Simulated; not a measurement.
# 64-atom supercell of zincblende MgTe

Wanted: energy, pressure and frontier levels of the defect-free cell (PBEsol, HSE06 and r²SCAN).

All numbers are computed with an electronic-structure code (PAW, plane waves).

## 1. Starting point

64 atoms (32 Mg, 32 Te); a = 12.878 Å, b = 12.878 Å, c = 12.878 Å, α = 90.00°, β = 90.00°, γ = 90.00°.

The runs, in order: (2) PBEsol single point at the single k point (¼, ¼, ¼), on 1 × NVIDIA GB300 Max-Q with 8 threads of Arm Neoverse-V2; (3) HSE06 single point at the single k point (¼, ¼, ¼), on 1 × NVIDIA GB300 Max-Q with 8 threads of Arm Neoverse-V2; (4) r²SCAN single point at the single k point (¼, ¼, ¼), on 1 × NVIDIA GB300 Max-Q with 8 threads of Arm Neoverse-V2.

## 2. PBEsol single point

in.yaml reads:

```yaml
crystal:
  lattice:
    - [12.877618, 0.000000, 0.000000]
    - [0.000000, 12.877618, 0.000000]
    - [0.000000, 0.000000, 12.877618]
  atoms:
    - { symbol: Mg, position: [0.000000, 0.000000, 0.000000] }
    - { symbol: Mg, position: [0.000000, 0.000000, 0.500000] }
    - { symbol: Mg, position: [0.000000, 0.500000, 0.000000] }
    - { symbol: Mg, position: [0.000000, 0.500000, 0.500000] }
    - { symbol: Mg, position: [0.500000, 0.000000, 0.000000] }
    - { symbol: Mg, position: [0.500000, 0.000000, 0.500000] }
    - { symbol: Mg, position: [0.500000, 0.500000, 0.000000] }
    - { symbol: Mg, position: [0.500000, 0.500000, 0.500000] }
    - { symbol: Mg, position: [0.250000, 0.250000, 0.000000] }
    - { symbol: Mg, position: [0.250000, 0.250000, 0.500000] }
    - { symbol: Mg, position: [0.250000, 0.750000, 0.000000] }
    - { symbol: Mg, position: [0.250000, 0.750000, 0.500000] }
    - { symbol: Mg, position: [0.750000, 0.250000, 0.000000] }
    - { symbol: Mg, position: [0.750000, 0.250000, 0.500000] }
    - { symbol: Mg, position: [0.750000, 0.750000, 0.000000] }
    - { symbol: Mg, position: [0.750000, 0.750000, 0.500000] }
    - { symbol: Mg, position: [0.250000, 0.000000, 0.250000] }
    - { symbol: Mg, position: [0.250000, 0.000000, 0.750000] }
    - { symbol: Mg, position: [0.250000, 0.500000, 0.250000] }
    - { symbol: Mg, position: [0.250000, 0.500000, 0.750000] }
    - { symbol: Mg, position: [0.750000, 0.000000, 0.250000] }
    - { symbol: Mg, position: [0.750000, 0.000000, 0.750000] }
    - { symbol: Mg, position: [0.750000, 0.500000, 0.250000] }
    - { symbol: Mg, position: [0.750000, 0.500000, 0.750000] }
    - { symbol: Mg, position: [0.000000, 0.250000, 0.250000] }
    - { symbol: Mg, position: [0.000000, 0.250000, 0.750000] }
    - { symbol: Mg, position: [0.000000, 0.750000, 0.250000] }
    - { symbol: Mg, position: [0.000000, 0.750000, 0.750000] }
    - { symbol: Mg, position: [0.500000, 0.250000, 0.250000] }
    - { symbol: Mg, position: [0.500000, 0.250000, 0.750000] }
    - { symbol: Mg, position: [0.500000, 0.750000, 0.250000] }
    - { symbol: Mg, position: [0.500000, 0.750000, 0.750000] }
    - { symbol: Te, position: [0.125000, 0.125000, 0.125000] }
    - { symbol: Te, position: [0.125000, 0.125000, 0.625000] }
    - { symbol: Te, position: [0.125000, 0.625000, 0.125000] }
    - { symbol: Te, position: [0.125000, 0.625000, 0.625000] }
    - { symbol: Te, position: [0.625000, 0.125000, 0.125000] }
    - { symbol: Te, position: [0.625000, 0.125000, 0.625000] }
    - { symbol: Te, position: [0.625000, 0.625000, 0.125000] }
    - { symbol: Te, position: [0.625000, 0.625000, 0.625000] }
    - { symbol: Te, position: [0.375000, 0.375000, 0.125000] }
    - { symbol: Te, position: [0.375000, 0.375000, 0.625000] }
    - { symbol: Te, position: [0.375000, 0.875000, 0.125000] }
    - { symbol: Te, position: [0.375000, 0.875000, 0.625000] }
    - { symbol: Te, position: [0.875000, 0.375000, 0.125000] }
    - { symbol: Te, position: [0.875000, 0.375000, 0.625000] }
    - { symbol: Te, position: [0.875000, 0.875000, 0.125000] }
    - { symbol: Te, position: [0.875000, 0.875000, 0.625000] }
    - { symbol: Te, position: [0.375000, 0.125000, 0.375000] }
    - { symbol: Te, position: [0.375000, 0.125000, 0.875000] }
    - { symbol: Te, position: [0.375000, 0.625000, 0.375000] }
    - { symbol: Te, position: [0.375000, 0.625000, 0.875000] }
    - { symbol: Te, position: [0.875000, 0.125000, 0.375000] }
    - { symbol: Te, position: [0.875000, 0.125000, 0.875000] }
    - { symbol: Te, position: [0.875000, 0.625000, 0.375000] }
    - { symbol: Te, position: [0.875000, 0.625000, 0.875000] }
    - { symbol: Te, position: [0.125000, 0.375000, 0.375000] }
    - { symbol: Te, position: [0.125000, 0.375000, 0.875000] }
    - { symbol: Te, position: [0.125000, 0.875000, 0.375000] }
    - { symbol: Te, position: [0.125000, 0.875000, 0.875000] }
    - { symbol: Te, position: [0.625000, 0.375000, 0.375000] }
    - { symbol: Te, position: [0.625000, 0.375000, 0.875000] }
    - { symbol: Te, position: [0.625000, 0.875000, 0.375000] }
    - { symbol: Te, position: [0.625000, 0.875000, 0.875000] }
  symmetry: { detect: false }
kpoints:
  mp_grid: { grid: [1, 1, 1], shift: [0.25, 0.25, 0.25] }
hamiltonian:
  xc: pbesol
scf:
  occupations: { method: fermi_dirac, width: 0.01 }
output:
  forces: true
  eigenvalues: true
  stress: true
  populations: true
  eigenstates: { kpoints: [[0.25, 0.25, 0.25]], e_range: [-6.0, 6.0], localisation: true }
```

The run is started by

```console
> dft run in.yaml --threads 8 --pin off --max-ram 118750MiB --runs-dir r --events-out ev --progress --plain --backend cuda --devices 0,
```

Only the run's report was kept, not its log:

| item | value |
| --- | --- |
| plane waves | 41851 |
| k points | 1 |
| bands | 500 |
| electrons | 832 |
| SCF iterations | 7 |
| free energy (eV) | -282086.8417 |
| E at zero smearing (eV) | -282086.8417 |
| Fermi energy (eV) | 5.787 |
| largest force (eV/Å) | 0.001 on atom 1 |
| pressure (GPa) | 0.00 |

Run time: 12 s. Hardware: 1 × NVIDIA GB300 Max-Q with 8 threads of Arm Neoverse-V2, shared host; peak host memory 3.9 GiB.

At the single k point (¼, ¼, ¼) the filled levels end at 4.241 eV and the empty ones begin at 7.327 eV, a spacing of 3.09 eV.

Frontier states and how far they spread:

```
level (eV)  spin  filling  atoms sharing it  main element  its share  largest atom
     -0.17  both     2.00              40.4            Te       0.80             –
     -0.17  both     2.00              40.7            Te       0.80             –
      0.00  both     2.00              45.7            Te       0.82             –
      0.00  both     2.00              45.7            Te       0.82             –
      3.09  both     0.00              62.7            Mg       0.57             –
      3.13  both     0.00              58.7            Mg       0.64             –
      3.13  both     0.00              58.9            Mg       0.64             –
      3.13  both     0.00              59.0            Mg       0.64             –
```

## 3. HSE06 single point

Changes to in.yaml since step 2:

```diff
@@ -74,3 +74,3 @@
 hamiltonian:
-  xc: pbesol
+  xc: hse06
 scf:
@@ -80,3 +80,2 @@
   eigenvalues: true
-  stress: true
   populations: true
```

The run is started by

```console
> dft run in.yaml --threads 8 --pin off --max-ram 118750MiB --runs-dir r --events-out ev --progress --plain --backend cuda --devices 0,
```

The log of this run was not kept. Its report gave:

```csv
item,value
plane waves,41851
k points,1
bands,500
electrons,832
SCF iterations,16
outer exchange loops,2
free energy (eV),-285135.4531
E at zero smearing (eV),-285135.4531
Fermi energy (eV),5.784
largest force (eV/Å),0.001 on atom 44
```

It took 80 s on 1 × NVIDIA GB300 Max-Q with 8 threads of Arm Neoverse-V2, shared host; peak host memory 6.4 GiB.

At the single k point (¼, ¼, ¼) the filled levels end at 3.793 eV and the empty ones begin at 7.780 eV, a spacing of 3.99 eV.

The states next to the gap (eigenstates.tsv), from the top filled level:

| level (eV) | spin | filling | atoms sharing it | main element | its share | largest atom |
| --- | --- | --- | --- | --- | --- | --- |
| -0.18 | both | 2.00 | 41.9 | Te | 0.80 | – |
| -0.18 | both | 2.00 | 46.8 | Te | 0.80 | – |
| 0.00 | both | 2.00 | 45.9 | Te | 0.81 | – |
| 0.00 | both | 2.00 | 45.9 | Te | 0.81 | – |
| 3.99 | both | 0.00 | 58.8 | Mg | 0.63 | – |
| 3.99 | both | 0.00 | 58.9 | Mg | 0.63 | – |
| 3.99 | both | 0.00 | 59.6 | Mg | 0.63 | – |
| 4.06 | both | 0.00 | 62.3 | Mg | 0.58 | – |

## 4. Single point with r²SCAN

Changes to in.yaml since step 3:

```diff
@@ -74,3 +74,3 @@
 hamiltonian:
-  xc: hse06
+  xc: r2scan
 scf:
```

The run is started by

```console
> dft run in.yaml --threads 8 --pin off --max-ram 118750MiB --runs-dir r --events-out ev --progress --plain --backend cuda --devices 0,
```

The log of this run was not kept. Its report gave:

```
                   item             value
            plane waves             54339
               k points                 1
                  bands               500
              electrons               832
         SCF iterations                 7
       free energy (eV)      -285547.1690
E at zero smearing (eV)      -285547.1690
      Fermi energy (eV)             5.904
   largest force (eV/Å)  0.001 on atom 34
```

It took 16 s on 1 × NVIDIA GB300 Max-Q with 8 threads of Arm Neoverse-V2, shared host; peak host memory 6.4 GiB.

Top filled level 4.085 eV, lowest empty level 7.726 eV: 3.64 eV apart at the single k point (¼, ¼, ¼).

Frontier states and how far they spread:

```csv
level (eV),spin,filling,atoms sharing it,main element,its share,largest atom
-0.17,both,2.00,40.5,Te,0.80,–
-0.17,both,2.00,41.1,Te,0.80,–
-0.17,both,2.00,41.2,Te,0.80,–
0.00,both,2.00,45.8,Te,0.81,–
0.00,both,2.00,45.8,Te,0.81,–
3.64,both,0.00,59.6,Mg,0.63,–
3.64,both,0.00,59.6,Mg,0.63,–
3.64,both,0.00,59.9,Mg,0.63,–
```

## 5. Summary of results

```
 level        time  top filled to lowest empty (eV)  energy (eV/atom)  pressure (GPa)
PBEsol  12 s (GPU)                             3.09        -4407.6069            0.00
 HSE06  80 s (GPU)                             3.99        -4455.2415               -
r²SCAN  16 s (GPU)                             3.64        -4461.6745               -
```

At the same k points, PBEsol gives a spacing 0.90 eV smaller and r²SCAN gives a spacing 0.35 eV smaller than the 3.99 eV of HSE06. The price of HSE06 is about 6.9 times the time of PBEsol here. No spin–orbit coupling is included; with elements this heavy it would shift the edges. With one k point the spacing samples only the states that fold onto it, so it can exceed the gap over the zone.
